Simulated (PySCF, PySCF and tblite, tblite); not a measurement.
# C5H10FN: a scan of pyramidal angle, part 2 of 4

PySCF and tblite. Atoms count from 0. The steps go on from the part before.

## 9. Shieldings, coordinate held at -28.3: PBE0/pcSseg-1

Job settings and geometry (Å):

```
{"job": {"kind": "nmr", "xc": "PBE0", "basis": "pcSseg-1", "every": 1, "pop": false}, "charge": 0, "multiplicity": 1}
C      1.792208    -0.204918    -0.720569
C      0.673918    -0.250147     0.309131
F      1.236136    -0.677098     1.510526
C     -0.021894     1.105307     0.530364
C     -1.528696     0.778267     0.439414
N     -1.614690    -0.393736    -0.397738
C     -0.482495    -1.219728    -0.070049
H      1.391677     0.060630    -1.694974
H      2.539218     0.529809    -0.428346
H      2.272127    -1.178985    -0.783597
H      0.268258     1.807469    -0.250752
H      0.256349     1.520357     1.496610
H     -1.909579     0.513148     1.431209
H     -2.121007     1.600075     0.040503
H     -1.803512    -0.244005    -1.376364
H     -0.217811    -1.891338    -0.884831
H     -0.723388    -1.814916     0.818205
```

Output:

```text
coarse grid: 13784 points
cycle   1  E = -350.5900656953  dE =  8.289e-01  |g| = 5.769e-01  |ddm| = 3.520e+00
cycle   2  E = -350.5622829998  dE =  2.778e-02  |g| = 7.463e-01  |ddm| = 1.022e+00
cycle   3  E = -350.6555841774  dE = -9.330e-02  |g| = 7.554e-02  |ddm| = 5.709e-01
cycle   4  E = -350.6565308415  dE = -9.467e-04  |g| = 3.158e-02  |ddm| = 7.267e-02
cycle   5  E = -350.6567414147  dE = -2.106e-04  |g| = 4.911e-03  |ddm| = 2.724e-02
cycle   6  E = -350.6567455090  dE = -4.094e-06  |g| = 2.087e-03  |ddm| = 5.981e-03
final grid: 132360 points
cycle   7  E = -350.7043962785  dE = -4.736e-05  |g| = 1.038e-02  |ddm| = 3.220e-02
cycle   8  E = -350.7043783081  dE =  1.797e-05  |g| = 1.433e-02  |ddm| = 2.110e-02
cycle   9  E = -350.7044210166  dE = -4.271e-05  |g| = 1.248e-03  |ddm| = 1.163e-02
cycle  10  E = -350.7044212763  dE = -2.597e-07  |g| = 2.668e-04  |ddm| = 1.054e-03
cycle  11  E = -350.7044212872  dE = -1.089e-08  |g| = 5.875e-05  |ddm| = 2.145e-04
cycle  12  E = -350.7044212877  dE = -5.609e-10  |g| = 2.625e-05  |ddm| = 6.670e-05
converged SCF energy = -350.7044212877

GIAO shielding tensors (ppm)
atom      isotropic    diamagn.    paramagn.     s11        s22        s33       span
  0 C      157.740     248.280     -90.540    143.323    147.436    182.462     39.139
  1 C       81.331     244.278    -162.946     47.107     68.062    128.824     81.717
  2 F      337.993     475.581    -137.588    305.493    337.093    371.392     65.899
  3 C      140.122     249.180    -109.058    114.321    139.786    166.260     51.939
  4 C      136.341     245.414    -109.074     96.867    140.966    171.188     74.320
  5 N      220.607     322.957    -102.349    153.905    245.652    262.265    108.360
  6 C      122.147     246.226    -124.079     88.368    126.078    151.995     63.628
  7 H       30.802      30.950      -0.148     27.303     29.128     35.976      8.673
  8 H       29.925      29.588       0.337     25.755     28.266     35.755     10.001
  9 H       30.112      29.565       0.546     26.121     27.855     36.359     10.238
 10 H       30.213      31.858      -1.645     25.602     30.186     34.851      9.249
 11 H       29.586      30.792      -1.206     25.959     27.872     34.926      8.966
 12 H       28.359      29.164      -0.805     22.634     27.190     35.253     12.619
 13 H       28.579      29.128      -0.548     24.026     26.599     35.113     11.087
 14 H       30.549      33.876      -3.327     22.684     27.957     41.006     18.322
 15 H       28.643      30.834      -2.190     25.002     28.346     32.582      7.581
 16 H       28.280      29.865      -1.585     23.005     28.180     33.654     10.649
```

Wall time 21 s (1 thread of Intel Xeon Platinum 8488C, shared host); peak memory 0.78 GiB.

Key values: HOMO -6.28 eV, LUMO 1.16 eV; dipole 2.37 D.

## 10. Shieldings, coordinate held at 37: PBE0/pcSseg-1

Job settings and geometry (Å):

```
{"job": {"kind": "nmr", "xc": "PBE0", "basis": "pcSseg-1", "every": 1, "pop": false}, "charge": 0, "multiplicity": 1}
C      1.898691    -0.212577    -0.611545
C      0.661556    -0.238300     0.270183
F      1.055940    -0.713105     1.522777
C     -0.005387     1.134215     0.451196
C     -1.497680     0.816776     0.393134
N     -1.543366    -0.228851    -0.621002
C     -0.468757    -1.144590    -0.254739
H      1.625276     0.089919    -1.617681
H      2.627556     0.486108    -0.206429
H      2.346173    -1.203544    -0.643317
H      0.270466     1.784736    -0.376503
H      0.295524     1.593813     1.389834
H     -1.847677     0.470834     1.378925
H     -2.102497     1.669353     0.082005
H     -2.435689    -0.713050    -0.591065
H     -0.163588    -1.724167    -1.127575
H     -0.748050    -1.840216     0.550220
```

Output:

```text
coarse grid: 13784 points
cycle   1  E = -350.5951366223  dE =  8.214e-01  |g| = 5.722e-01  |ddm| = 3.509e+00
cycle   2  E = -350.5693121499  dE =  2.582e-02  |g| = 7.343e-01  |ddm| = 9.770e-01
cycle   3  E = -350.6593843839  dE = -9.007e-02  |g| = 7.277e-02  |ddm| = 5.437e-01
cycle   4  E = -350.6601988062  dE = -8.144e-04  |g| = 3.240e-02  |ddm| = 7.117e-02
cycle   5  E = -350.6604179651  dE = -2.192e-04  |g| = 5.066e-03  |ddm| = 2.890e-02
cycle   6  E = -350.6604220191  dE = -4.054e-06  |g| = 2.510e-03  |ddm| = 5.839e-03
final grid: 132360 points
cycle   7  E = -350.7080029167  dE = -4.253e-05  |g| = 1.066e-02  |ddm| = 3.381e-02
cycle   8  E = -350.7079818027  dE =  2.111e-05  |g| = 1.497e-02  |ddm| = 2.122e-02
cycle   9  E = -350.7080289893  dE = -4.719e-05  |g| = 1.234e-03  |ddm| = 1.202e-02
cycle  10  E = -350.7080292503  dE = -2.610e-07  |g| = 2.692e-04  |ddm| = 1.077e-03
cycle  11  E = -350.7080292611  dE = -1.077e-08  |g| = 6.221e-05  |ddm| = 2.068e-04
cycle  12  E = -350.7080292617  dE = -6.572e-10  |g| = 2.552e-05  |ddm| = 6.915e-05
converged SCF energy = -350.7080292617

GIAO shielding tensors (ppm)
atom      isotropic    diamagn.    paramagn.     s11        s22        s33       span
  0 C      157.528     247.310     -89.782    140.838    148.856    182.890     42.052
  1 C       83.392     243.627    -160.234     55.461     65.955    128.760     73.299
  2 F      333.153     476.291    -143.138    285.098    337.986    376.374     91.276
  3 C      143.305     247.540    -104.235    123.222    139.514    167.178     43.956
  4 C      135.029     247.097    -112.068    108.473    127.111    169.503     61.030
  5 N      211.101     318.627    -107.526    151.452    199.573    282.278    130.826
  6 C      121.700     246.655    -124.955    100.588    118.985    145.528     44.940
  7 H       30.593      29.989       0.604     26.869     28.735     36.175      9.307
  8 H       29.970      29.194       0.777     26.011     28.144     35.757      9.746
  9 H       30.013      29.125       0.888     26.086     27.814     36.138     10.052
 10 H       30.024      31.035      -1.011     25.253     29.410     35.409     10.155
 11 H       29.653      30.297      -0.644     26.375     27.737     34.848      8.473
 12 H       28.567      30.217      -1.650     23.935     27.011     34.754     10.819
 13 H       28.512      28.942      -0.431     24.146     25.952     35.437     11.292
 14 H       31.100      31.214      -0.114     21.904     29.031     42.364     20.460
 15 H       28.478      30.560      -2.082     24.918     27.860     32.658      7.740
 16 H       28.451      30.878      -2.427     23.877     28.272     33.204      9.328
```

Wall time 20 s (1 thread of Intel Xeon Platinum 8488C, shared host); peak memory 0.78 GiB.

This run: HOMO -6.65 eV, LUMO 1.40 eV; dipole 1.02 D.

## 11. Shieldings, coordinate held at 14.5: PBE0/pcSseg-1

Job settings and geometry (Å):

```
{"job": {"kind": "nmr", "xc": "PBE0", "basis": "pcSseg-1", "every": 1, "pop": false}, "charge": 0, "multiplicity": 1}
C      1.934135    -0.239100    -0.542735
C      0.637504    -0.232819     0.249982
F      0.947605    -0.669727     1.539702
C     -0.024808     1.146563     0.360442
C     -1.514720     0.826792     0.480023
N     -1.634989    -0.336125    -0.350925
C     -0.456685    -1.155704    -0.319523
H      1.753626     0.109664    -1.554886
H      2.660595     0.411917    -0.061364
H      2.339721    -1.247817    -0.576420
H      0.168472     1.710115    -0.550636
H      0.362040     1.695131     1.216150
H     -1.775412     0.637852     1.538003
H     -2.149425     1.632925     0.106024
H     -2.526514    -0.725129    -0.588963
H     -0.203300    -1.502166    -1.327808
H     -0.544078    -2.039300     0.334803
```

Output:

```text
coarse grid: 13784 points
cycle   1  E = -350.5896658142  dE =  8.629e-01  |g| = 5.783e-01  |ddm| = 3.528e+00
cycle   2  E = -350.5587692675  dE =  3.090e-02  |g| = 7.572e-01  |ddm| = 9.909e-01
cycle   3  E = -350.6554091837  dE = -9.664e-02  |g| = 7.164e-02  |ddm| = 5.655e-01
cycle   4  E = -350.6562289163  dE = -8.197e-04  |g| = 3.192e-02  |ddm| = 7.110e-02
cycle   5  E = -350.6564410100  dE = -2.121e-04  |g| = 4.934e-03  |ddm| = 2.834e-02
cycle   6  E = -350.6564446756  dE = -3.666e-06  |g| = 2.519e-03  |ddm| = 5.915e-03
final grid: 132360 points
cycle   7  E = -350.7046322052  dE = -4.467e-05  |g| = 1.057e-02  |ddm| = 3.525e-02
cycle   8  E = -350.7046121247  dE =  2.008e-05  |g| = 1.478e-02  |ddm| = 2.125e-02
cycle   9  E = -350.7046576465  dE = -4.552e-05  |g| = 1.148e-03  |ddm| = 1.186e-02
cycle  10  E = -350.7046578748  dE = -2.283e-07  |g| = 2.782e-04  |ddm| = 1.031e-03
cycle  11  E = -350.7046578863  dE = -1.150e-08  |g| = 6.909e-05  |ddm| = 2.216e-04
cycle  12  E = -350.7046578871  dE = -7.898e-10  |g| = 2.708e-05  |ddm| = 6.984e-05
converged SCF energy = -350.7046578871

GIAO shielding tensors (ppm)
atom      isotropic    diamagn.    paramagn.     s11        s22        s33       span
  0 C      158.531     246.744     -88.214    137.441    154.500    183.651     46.210
  1 C       82.675     244.469    -161.794     58.470     65.845    123.709     65.239
  2 F      334.969     476.939    -141.969    269.044    347.385    388.479    119.435
  3 C      143.128     247.743    -104.615    124.593    141.088    163.704     39.111
  4 C      137.737     244.089    -106.352    111.199    131.694    170.317     59.118
  5 N      236.983     323.252     -86.270    146.740    240.401    323.807    177.067
  6 C      124.614     244.316    -119.702    106.247    119.356    148.238     41.991
  7 H       30.759      29.991       0.767     26.920     28.620     36.736      9.816
  8 H       29.934      29.123       0.811     26.076     28.009     35.716      9.640
  9 H       29.948      29.019       0.930     26.058     27.860     35.926      9.868
 10 H       30.029      31.150      -1.121     25.126     29.244     35.716     10.590
 11 H       29.708      30.392      -0.684     26.556     27.701     34.866      8.311
 12 H       28.069      29.009      -0.940     23.310     26.026     34.872     11.562
 13 H       28.345      28.507      -0.162     23.891     25.950     35.194     11.303
 14 H       31.853      32.220      -0.367     21.514     29.471     44.575     23.061
 15 H       28.266      30.417      -2.151     23.997     27.759     33.043      9.047
 16 H       28.004      29.715      -1.711     23.727     27.243     33.042      9.315
```

Wall time 21 s (1 thread of Intel Xeon Platinum 8488C, shared host); peak memory 0.77 GiB.

Key values: HOMO -5.86 eV, LUMO 1.48 eV; dipole 1.62 D.

## 12. Shieldings, coordinate held at -14.4: PBE0/pcSseg-1

Job settings and geometry (Å):

```
{"job": {"kind": "nmr", "xc": "PBE0", "basis": "pcSseg-1", "every": 1, "pop": false}, "charge": 0, "multiplicity": 1}
C      1.807443    -0.194802    -0.710703
C      0.679688    -0.256288     0.308699
F      1.232524    -0.702917     1.507487
C     -0.007988     1.100701     0.545075
C     -1.517943     0.809378     0.415270
N     -1.585492    -0.374603    -0.390495
C     -0.469383    -1.219360    -0.096588
H      1.413085     0.083853    -1.683985
H      2.550662     0.537278    -0.401133
H      2.288930    -1.167530    -0.784206
H      0.311890     1.816284    -0.211216
H      0.255439     1.486919     1.527394
H     -1.943424     0.609281     1.409504
H     -2.065265     1.635943    -0.037823
H     -2.076632    -0.414052    -1.259008
H     -0.199928    -1.852560    -0.941922
H     -0.684040    -1.862125     0.770487
```

Output:

```text
coarse grid: 13784 points
cycle   1  E = -350.5854512682  dE =  8.496e-01  |g| = 5.771e-01  |ddm| = 3.529e+00
cycle   2  E = -350.5562615968  dE =  2.919e-02  |g| = 7.500e-01  |ddm| = 1.001e+00
cycle   3  E = -350.6510503402  dE = -9.479e-02  |g| = 7.092e-02  |ddm| = 5.657e-01
cycle   4  E = -350.6518745087  dE = -8.242e-04  |g| = 3.163e-02  |ddm| = 6.948e-02
cycle   5  E = -350.6520851001  dE = -2.106e-04  |g| = 4.833e-03  |ddm| = 2.725e-02
cycle   6  E = -350.6520887968  dE = -3.697e-06  |g| = 2.343e-03  |ddm| = 6.176e-03
final grid: 132360 points
cycle   7  E = -350.6999505340  dE = -4.461e-05  |g| = 1.069e-02  |ddm| = 3.226e-02
cycle   8  E = -350.6999302292  dE =  2.030e-05  |g| = 1.496e-02  |ddm| = 2.175e-02
cycle   9  E = -350.6999764757  dE = -4.625e-05  |g| = 1.221e-03  |ddm| = 1.211e-02
cycle  10  E = -350.6999767295  dE = -2.538e-07  |g| = 2.642e-04  |ddm| = 1.043e-03
cycle  11  E = -350.6999767400  dE = -1.053e-08  |g| = 6.173e-05  |ddm| = 2.097e-04
cycle  12  E = -350.6999767406  dE = -6.127e-10  |g| = 2.697e-05  |ddm| = 6.686e-05
converged SCF energy = -350.6999767406

GIAO shielding tensors (ppm)
atom      isotropic    diamagn.    paramagn.     s11        s22        s33       span
  0 C      157.055     247.932     -90.877    142.851    146.145    182.168     39.317
  1 C       81.981     244.098    -162.117     48.344     67.593    130.006     81.662
  2 F      336.167     475.475    -139.308    302.318    336.241    369.941     67.623
  3 C      140.760     248.555    -107.795    114.817    140.250    167.212     52.395
  4 C      138.006     243.907    -105.901    101.164    140.616    172.237     71.073
  5 N      238.983     324.684     -85.701    148.595    278.785    289.569    140.974
  6 C      123.586     245.012    -121.426     92.913    126.368    151.478     58.565
  7 H       30.675      30.664       0.011     27.191     28.976     35.859      8.667
  8 H       29.924      29.452       0.472     25.787     28.248     35.737      9.950
  9 H       30.088      29.412       0.676     26.120     27.850     36.295     10.175
 10 H       30.022      31.509      -1.487     25.361     30.066     34.639      9.278
 11 H       29.632      30.571      -0.940     25.988     27.916     34.991      9.003
 12 H       28.117      28.617      -0.500     22.139     26.913     35.299     13.160
 13 H       28.467      28.879      -0.412     24.143     26.372     34.885     10.743
 14 H       30.823      33.747      -2.924     21.994     27.631     42.845     20.850
 15 H       28.517      30.651      -2.134     25.077     28.077     32.397      7.320
 16 H       28.103      29.510      -1.407     22.661     27.962     33.686     11.025
```

Run time: 21 s. Hardware: 1 thread of Intel Xeon Platinum 8488C, shared host; peak memory 0.77 GiB.

Key values: HOMO -5.94 eV, LUMO 1.27 eV; dipole 2.44 D.

## 13. Shieldings, coordinate held at -37.9: PBE0/pcSseg-1

Job settings and geometry (Å):

```
{"job": {"kind": "nmr", "xc": "PBE0", "basis": "pcSseg-1", "every": 1, "pop": false}, "charge": 0, "multiplicity": 1}
C      1.778273    -0.213332    -0.729523
C      0.663808    -0.249121     0.305130
F      1.231435    -0.662641     1.508925
C     -0.038481     1.103833     0.514653
C     -1.537103     0.754490     0.457204
N     -1.643231    -0.408658    -0.410833
C     -0.492467    -1.219808    -0.056154
H      1.376507     0.046396    -1.705319
H      2.527903     0.521740    -0.444255
H      2.255213    -1.189342    -0.788213
H      0.228754     1.794585    -0.285262
H      0.250834     1.542197     1.467067
H     -1.891249     0.458438     1.448586
H     -2.156082     1.572125     0.091354
H     -1.567669    -0.114416    -1.381124
H     -0.230847    -1.910761    -0.856032
H     -0.743183    -1.795158     0.840467
```

Output:

```text
coarse grid: 13784 points
cycle   1  E = -350.5937049934  dE =  8.130e-01  |g| = 5.742e-01  |ddm| = 3.509e+00
cycle   2  E = -350.5668946589  dE =  2.681e-02  |g| = 7.419e-01  |ddm| = 1.020e+00
cycle   3  E = -350.6584104712  dE = -9.152e-02  |g| = 7.884e-02  |ddm| = 5.682e-01
cycle   4  E = -350.6594453319  dE = -1.035e-03  |g| = 3.170e-02  |ddm| = 7.436e-02
cycle   5  E = -350.6596590076  dE = -2.137e-04  |g| = 4.764e-03  |ddm| = 2.733e-02
cycle   6  E = -350.6596631161  dE = -4.108e-06  |g| = 1.748e-03  |ddm| = 5.435e-03
final grid: 132360 points
cycle   7  E = -350.7071039240  dE = -4.924e-05  |g| = 1.005e-02  |ddm| = 3.340e-02
cycle   8  E = -350.7070880732  dE =  1.585e-05  |g| = 1.369e-02  |ddm| = 2.014e-02
cycle   9  E = -350.7071274507  dE = -3.938e-05  |g| = 1.264e-03  |ddm| = 1.102e-02
cycle  10  E = -350.7071277109  dE = -2.602e-07  |g| = 2.644e-04  |ddm| = 1.050e-03
cycle  11  E = -350.7071277216  dE = -1.069e-08  |g| = 5.569e-05  |ddm| = 2.096e-04
cycle  12  E = -350.7071277221  dE = -5.186e-10  |g| = 2.458e-05  |ddm| = 6.556e-05
converged SCF energy = -350.7071277221

GIAO shielding tensors (ppm)
atom      isotropic    diamagn.    paramagn.     s11        s22        s33       span
  0 C      157.890     248.535     -90.645    143.239    147.821    182.609     39.370
  1 C       81.751     244.450    -162.698     48.119     68.331    128.804     80.685
  2 F      337.906     475.726    -137.820    304.633    336.729    372.356     67.723
  3 C      140.498     249.801    -109.303    116.040    139.471    165.984     49.944
  4 C      134.616     246.590    -111.975     95.203    138.693    169.951     74.748
  5 N      203.139     321.675    -118.536    157.078    220.053    232.287     75.209
  6 C      120.620     247.319    -126.699     86.402    125.000    150.457     64.055
  7 H       30.862      31.058      -0.196     27.303     29.198     36.085      8.781
  8 H       29.925      29.665       0.260     25.818     28.229     35.726      9.908
  9 H       30.097      29.634       0.463     26.104     27.826     36.359     10.255
 10 H       30.325      32.096      -1.772     25.759     30.137     35.078      9.319
 11 H       29.505      30.906      -1.401     25.955     27.762     34.797      8.842
 12 H       28.579      29.607      -1.028     23.365     27.185     35.188     11.824
 13 H       28.653      29.324      -0.671     23.980     26.671     35.307     11.327
 14 H       30.824      33.781      -2.958     23.763     28.861     39.848     16.086
 15 H       28.710      31.008      -2.298     24.939     28.463     32.728      7.790
 16 H       28.437      30.215      -1.778     23.595     28.165     33.552      9.957
```

Wall time 20 s (1 thread of Intel Xeon Platinum 8488C, shared host); peak memory 0.77 GiB.

In short: HOMO -6.70 eV, LUMO 1.08 eV; dipole 2.22 D.

[end of part 2 of 4]
